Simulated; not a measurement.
# SiH2I radical: energies and forces away from the minimum

The task here is to estimate one member of a computed series from the others.

Program: an electronic-structure code, Gaussian basis. Level of theory: single points with forces in def2-TZVPP. These are calculated values, not measurements.

Levels: PBE-D4, r2SCAN-D4, PBE0-D4, wB97M-V, Hartree-Fock, MP2, CCSD, CCSD(T). Each coordinate is moved by a Gaussian draw of the width named (0.7 of it for atoms other than hydrogen): 0.04, 0.02, 0.09, 0.12 Å.

Correlated methods freeze the cores. Filled d shells of the heavier atoms are correlated. Core potentials replace the inner electrons past krypton, and spin-orbit coupling is left out. Orbitals are unrestricted.

6 further runs of the same task are left out: 6 set aside as unsound or not needed.

## Starting geometry

SMILES `[SiH2]I`, 4 atoms, charge 0, spin multiplicity 2.

Atoms are counted from 1 here; the program's logs count them from 0.

Bond lengths: Si1–I2 2.400 Å, Si1–H3 1.530 Å, Si1–H4 1.540 Å. Angles: I2–Si1–H3 111.1°, I2–Si1–H4 106.8°, H3–Si1–H4 106.7°.

As a file:

```
Si   -0.13220   -0.31030   -0.40850
I     1.82130   -0.32850    0.98530
H    -1.40110   -0.52300    0.41880
H    -0.23240    1.10150   -1.01590
```

Set-up of the first run:

pre/in.yaml reads:

```yaml
crystal:
  periodic: [false, false, false]
  atoms:
    - {symbol: Si, position_ang: [-0.132200, -0.310300, -0.408500]}
    - {symbol: I, position_ang: [1.821300, -0.328500, 0.985300]}
    - {symbol: H, position_ang: [-1.401100, -0.523000, 0.418800]}
    - {symbol: H, position_ang: [-0.232400, 1.101500, -1.015900]}
basis:
  gaussian: {orbitals: def2-SVP}
magnetization: {spin_polarized: true, initial_magnetization: 1}
hamiltonian: {xc: pbe, dispersion: d4}
relax: {f_tol: 0.03, max_steps: 250}
```

No record of the launch command was kept for these runs.

Among the steps run: A first relaxation in a small basis; Finding the minimum; Reference energies at the minimum; Structure 1, width 0.04 Å; Structure 2, width 0.02 Å; Structure 3, width 0.09 Å; Structure 4, width 0.12 Å.

One of the session's tables, all rows but one given; the rest of the session is left out.

| method | RMS force component (eV/Å) | angle to CCSD(T) forces (°) | dipole (D) |
| --- | --- | --- | --- |
| PBE-D4 | ? | ? | ? |
| r2SCAN-D4 | 1.217 | 2.1 | 0.39 |
| PBE0-D4 | 1.215 | 2.8 | 0.42 |
| wB97M-V | 1.239 | 1.7 | 0.54 |
| CCSD(T) | 1.242 | reference | 0.40 |

Estimate the missing values for PBE-D4.

As computed: RMS force component (eV/Å): 1.184; angle to CCSD(T) forces (°): 7.8; dipole (D): 0.31. In the column «RMS force component (eV/Å)» it is the lowest.

Timing: 58 timed runs behind this (inputs of 4 atoms) needed 2.6 s to 5.9 min of wall time each (median 8 s), on 2 threads (processor not recorded). Of these: PBE-D4/def2-TZVPP (11 runs), 2.6 to 3.2 s each; PBE0-D4/def2-TZVPP (11 runs), 3.8 to 4.8 s each; r2SCAN-D4/def2-TZVPP (11 runs), 7 to 8.5 s each; wB97M-V/def2-TZVPP (11 runs), 14 to 18 s each; PBE0-D4/def2-TZVP relaxation, 19 s; CCSD(T)/def2-TZVPP (11 runs), 64 s to 5.9 min each. This isn't a like-for-like benchmark. The program was a development build.
